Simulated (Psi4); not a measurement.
# GaSiH4OF (SMILES [F][GaH][O][SiH3]) at B3LYP/6-31G(d) (spherical functions)

What is the energy change on altering one bond length of GaSiH4OF at B3LYP/6-31G* (spherical functions)? 

Program for the calculation: Psi4 1.11.

2 further runs of the same task are left out: 1 that didn't finish, 1 set aside as unsound or not needed.

**1. The structure to begin with**

GaSiH4OF has 8 atoms, charge 0, and is taken as a singlet. As SMILES, `[F][GaH][O][SiH3]`. Geometry: relaxed at PBE0-D4/def2-TZVP. This is one conformer, not always the lowest.

Bond lengths: F1–Ga2 1.751 Å, Ga2–O3 1.763 Å, O3–Si4 1.639 Å, Ga2–H5 1.537 Å, Si4–H6 1.485 Å, Si4–H7 1.487 Å, Si4–H8 1.487 Å. Angles: F1–Ga2–O3 113.0°, Ga2–O3–Si4 138.2°, F1–Ga2–H5 121.9°, O3–Ga2–H5 125.1°, O3–Si4–H6 108.0°, O3–Si4–H7 111.0°, O3–Si4–H8 111.0°, H6–Si4–H7 109.1°, H6–Si4–H8 109.1°, H7–Si4–H8 108.7°.

**2. The energy at B3LYP/6-31G(d) (spherical functions)**

job.json

```json
{
 "schema_name": "qcschema_input",
 "schema_version": 1,
 "molecule": {
  "schema_name": "qcschema_molecule",
  "schema_version": 2,
  "symbols": ["F", "Ga", "O", "Si", "H", "H", "H", "H"],
  "geometry": [1.61968426, 2.78167686, 3.48881237, 2.50180842, 2.30584382, 0.33542639, 0.60886976, 0.04686521, -1.21698362, -1.80053105, -1.78730297, -0.56521708, 4.7112762, 3.74959458, -0.87513217, -2.43302239, -3.2450377, -2.87843083, -1.16898458, -3.5797082, 1.50592275, -4.03891165, -0.27174262, 0.2056022],
  "molecular_charge": 0,
  "molecular_multiplicity": 1,
  "fix_symmetry": "c1"
 },
 "driver": "energy",
 "model": {
  "method": "b3lyp",
  "basis": "6-31G*"
 },
 "keywords": {
  "puream": true,
  "e_convergence": 1e-09,
  "d_convergence": 1e-08,
  "scf_type": "pk",
  "dft_radial_points": 99,
  "dft_spherical_points": 590
 }
}
```

Launch:

```
$ psi4 --qcschema job.json -n 1 --memory 2200MB
```

stdout:

```text
[...]
  Running in c1 symmetry.
[...]
  Nuclear repulsion =  350.543607697449147
[...]
  Multiplicity = 1
[...]
  Nalpha       = 33
  Nbeta        = 33
[...]
    Number of basis functions: 86
[...]
   @RKS iter   1: -2389.82846561134738   -1.92681e+00   3.44417e-02 ADIIS/DIIS
[...]
   @RKS iter  13: -2391.67441731555709   -9.09495e-13   3.65639e-09 DIIS
[...]
    Orbital Energies [Eh]
    ---------------------
    Doubly Occupied:
       1A   -372.591895     2A    -66.135428     3A    -45.983978
       4A    -40.741976     5A    -40.737060     6A    -40.736862
       7A    -24.652841     8A    -19.145673     9A     -5.560347
      10A     -5.294108    11A     -3.849018    12A     -3.839304
      13A     -3.838372    14A     -3.653576    15A     -3.651319
      16A     -3.651295    17A     -1.129160    18A     -0.987429
      19A     -0.877814    20A     -0.877780    21A     -0.876238
      22A     -0.871437    23A     -0.859827    24A     -0.551241
      25A     -0.479604    26A     -0.419382    27A     -0.406531
      28A     -0.391597    29A     -0.375739    30A     -0.372092
      31A     -0.357554    32A     -0.311985    33A     -0.310360
[...]
  @RKS Final Energy: -2391.67441731555709
   => Energetics <=
    Nuclear Repulsion Energy =            350.5436076974491471
    One-Electron Energy =               -4028.9354293360588599
    Two-Electron Energy =                1380.6992201138859855
    DFT Exchange-Correlation Energy =     -93.9818157908333376
    Empirical Dispersion Energy =           0.0000000000000000
    VV10 Nonlocal Energy =                  0.0000000000000000
    Total Energy =                      -2391.6744173155570934
[...]
 Multipole Moments:
 ------------------------------------------------------------------------------------
     Multipole            Electronic (a.u.)      Nuclear  (a.u.)        Total (a.u.)
 ------------------------------------------------------------------------------------
 L = 1.  Multiply by 2.5417464519 to convert [e a0] to [Debye]
 Dipole X            :          9.0330368           -8.6385001            0.3945367
 Dipole Y            :          8.9272065           -8.7550531            0.1721533
 Dipole Z            :          2.7385392           -3.1736654           -0.4351262
 Magnitude           :                                                    0.6120709
[...]
```

The result, in JSON:

```text
{
 "driver": "energy",
 "model": {
  "method": "b3lyp",
  "basis": "6-31G*"
 },
 "success": true,
 "return_result": -2391.674417315557,
 "properties": {
  "calcinfo_nbasis": 86,
  "calcinfo_nmo": 86,
  "calcinfo_nalpha": 33,
  "calcinfo_nbeta": 33,
  "calcinfo_natom": 8,
  "nuclear_repulsion_energy": 350.54360769744915,
  "return_energy": -2391.674417315557,
  "scf_one_electron_energy": -4028.935429336059,
  "scf_two_electron_energy": 1380.699220113886,
  "scf_xc_energy": -93.98181579083334,
  "scf_dipole_moment": [0.39453667051746955, 0.17215334265931048, -0.43512623585057053],
  "scf_total_energy": -2391.674417315557,
  "scf_iterations": 13
 }
}
```

Wall time 19 s (1 thread of AMD EPYC 7R43 (Zen 3), shared host); peak memory 1.1 GiB.

**3. The distorted shape: energy and gradient at B3LYP/6-31G(d) (spherical functions)**

input.json

```json
{
  "schema_name": "qcschema_input",
  "schema_version": 1,
  "molecule": {
    "schema_name": "qcschema_molecule",
    "schema_version": 2,
    "symbols": ["F", "Ga", "O", "Si", "H", "H", "H", "H"],
    "geometry": [1.9811473, 3.05684177, 3.39103227, 2.86327145, 2.58100873, 0.23764629, 0.97033279, 0.32203012, -1.31476372, -1.80053105, -1.78730297, -0.56521708, 5.07273923, 4.02475949, -0.97291227, -2.43302239, -3.2450377, -2.87843083, -1.16898458, -3.5797082, 1.50592275, -4.03891165, -0.27174262, 0.2056022],
    "molecular_charge": 0,
    "molecular_multiplicity": 1,
    "fix_symmetry": "c1"
  },
  "driver": "gradient",
  "model": {
    "method": "b3lyp",
    "basis": "6-31G*"
  },
  "keywords": {
    "puream": true,
    "e_convergence": 1e-09,
    "d_convergence": 1e-08,
    "scf_type": "pk",
    "dft_radial_points": 99,
    "dft_spherical_points": 590,
    "scf_properties": ["WIBERG_LOWDIN_INDICES", "LOWDIN_CHARGES", "MAYER_INDICES"]
  }
}
```

Launch:

```
$ psi4 --qcschema input.json -n 1 --memory 2200MB
```

stdout:

```text
[...]
  Running in c1 symmetry.
[...]
  Nuclear repulsion =  338.897794324210281
[...]
  Multiplicity = 1
[...]
  Nalpha       = 33
  Nbeta        = 33
[...]
    Number of basis functions: 86
[...]
   @RKS iter   1: -2389.80188602501858   -2.09585e+00   3.44266e-02 DIIS/ADIIS
[...]
   @RKS iter  13: -2391.65522166852725   -3.63798e-12   5.08709e-09 DIIS
[...]
    Orbital Energies [Eh]
    ---------------------
    Doubly Occupied:
       1A   -372.576133     2A    -66.164114     3A    -45.968349
       4A    -40.726286     5A    -40.721454     6A    -40.721230
       7A    -24.640461     8A    -19.139672     9A     -5.544611
      10A     -5.318703    11A     -3.833157    12A     -3.823724
      13A     -3.822579    14A     -3.678394    15A     -3.675996
      16A     -3.675966    17A     -1.117324    18A     -0.946384
      19A     -0.862099    20A     -0.861862    21A     -0.860376
      22A     -0.855066    23A     -0.837521    24A     -0.550227
      25A     -0.471615    26A     -0.400816    27A     -0.391023
      28A     -0.377432    29A     -0.368092    30A     -0.367407
      31A     -0.344456    32A     -0.305551    33A     -0.303884
[...]
  @RKS Final Energy: -2391.65522166852725
   => Energetics <=
    Nuclear Repulsion Energy =            338.8977943242102810
    One-Electron Energy =               -4006.1868453979964215
    Two-Electron Energy =                1369.5454227023353724
    DFT Exchange-Correlation Energy =     -93.9115932970761662
    Empirical Dispersion Energy =           0.0000000000000000
    VV10 Nonlocal Energy =                  0.0000000000000000
    Total Energy =                      -2391.6552216685267922
[...]
 Multipole Moments:
 ------------------------------------------------------------------------------------
     Multipole            Electronic (a.u.)      Nuclear  (a.u.)        Total (a.u.)
 ------------------------------------------------------------------------------------
 L = 1.  Multiply by 2.5417464519 to convert [e a0] to [Debye]
 Dipole X            :          9.3135558           -9.3424931           -0.0289373
 Dipole Y            :          9.1039326           -9.2909701           -0.1870375
 Dipole Z            :          2.5696566           -2.9832268           -0.4135703
 Magnitude           :                                                    0.4548195
[...]
  -Total Gradient:
     Atom            X                  Y                   Z
    ------   -----------------  -----------------  -----------------
       1        0.000620922661    -0.002039181283    -0.006522574591
       2        0.002523453799     0.001296079901    -0.002307803852
       3        0.058607794681     0.049179714430    -0.004284175168
       4       -0.051260984098    -0.041019032675     0.008852396737
       5       -0.003142557829    -0.002039302263     0.001767237614
       6       -0.003048500476    -0.002398391729     0.000609093492
       7       -0.002047959520    -0.001615728727     0.001006896807
       8       -0.002265238058    -0.001364354317     0.000907121049
[...]
```

The result, in JSON:

```text
{
 "driver": "gradient",
 "model": {
  "method": "b3lyp",
  "basis": "6-31G*"
 },
 "success": true,
 "return_result": [0.0006209226612315377, -0.002039181283084838, -0.0065225745907535465, 0.002523453798545381, 0.0012960799011575777, -0.0023078038517804675, 0.05860779468085064, 0.049179714429790744, -0.00428417516801613, -0.05126098409810451, -0.041019032674711894, 0.008852396737434648, -0.0031425578287380407, -0.0020393022627038793, 0.001767237614330952, -0.0030485004758057793, -0.0023983917294716633, 0.0006090934924625618, -0.002047959520434326, -0.001615728726717336, 0.0010068968066630907, -0.0022652380582371123, -0.0013643543165165195, 0.000907121049300727],
 "properties": {
  "calcinfo_nbasis": 86,
  "calcinfo_nmo": 86,
  "calcinfo_nalpha": 33,
  "calcinfo_nbeta": 33,
  "calcinfo_natom": 8,
  "nuclear_repulsion_energy": 338.8977943242103,
  "return_energy": -2391.6552216685272,
  "return_gradient": [0.0006209226612315377, -0.002039181283084838, -0.0065225745907535465, 0.002523453798545381, 0.0012960799011575777, -0.0023078038517804675, 0.05860779468085064, 0.049179714429790744, -0.00428417516801613, -0.05126098409810451, -0.041019032674711894, 0.008852396737434648, -0.0031425578287380407, -0.0020393022627038793, 0.001767237614330952, -0.0030485004758057793, -0.0023983917294716633, 0.0006090934924625618, -0.002047959520434326, -0.001615728726717336, 0.0010068968066630907, -0.0022652380582371123, -0.0013643543165165195, 0.000907121049300727],
  "scf_one_electron_energy": -4006.1868453979964,
  "scf_two_electron_energy": 1369.5454227023354,
  "scf_xc_energy": -93.91159329707617,
  "scf_dipole_moment": [-0.028937318679783886, -0.18703747754504363, -0.41357029284602653],
  "scf_total_energy": -2391.6552216685272,
  "scf_total_gradient": [0.0006209226612315377, -0.002039181283084838, -0.0065225745907535465, 0.002523453798545381, 0.0012960799011575777, -0.0023078038517804675, 0.05860779468085064, 0.049179714429790744, -0.00428417516801613, -0.05126098409810451, -0.041019032674711894, 0.008852396737434648, -0.0031425578287380407, -0.0020393022627038793, 0.001767237614330952, -0.0030485004758057793, -0.0023983917294716633, 0.0006090934924625618, -0.002047959520434326, -0.001615728726717336, 0.0010068968066630907, -0.0022652380582371123, -0.0013643543165165195, 0.000907121049300727],
  "scf_iterations": 13
 }
}
```

Run time: 29 s. Hardware: 1 thread of AMD EPYC 7R43 (Zen 3), shared host; peak memory 1.1 GiB.

**4. Outcome**

At B3LYP/6-31G* (spherical functions):

| quantity | value |
| --- | --- |
| first shape: total energy | -2391.67442 Eh |
| first shape: dipole moment | 1.56 D |
| first shape: HOMO energy | -8.45 eV |
| first shape: LUMO energy | -1.34 eV |
| first shape: HOMO–LUMO gap | 7.11 eV |
| distorted shape: total energy | -2391.65522 Eh |
| distorted shape: dipole moment | 1.16 D |
| distorted shape: HOMO energy | -8.27 eV |
| distorted shape: LUMO energy | -0.99 eV |
| distorted shape: HOMO–LUMO gap | 7.28 eV |
| distorted shape: largest force on an atom | 3.940 eV/Å |
| energy change with the O3–Si4 bond stretched from 1.639 to 1.885 Å | 0.522 eV |

With the O3–Si4 bond stretched from 1.639 to 1.885 Å the energy rises by 0.52 eV (12.0 kcal/mol). The first shape isn't relaxed at this level, so the change isn't measured from a minimum.
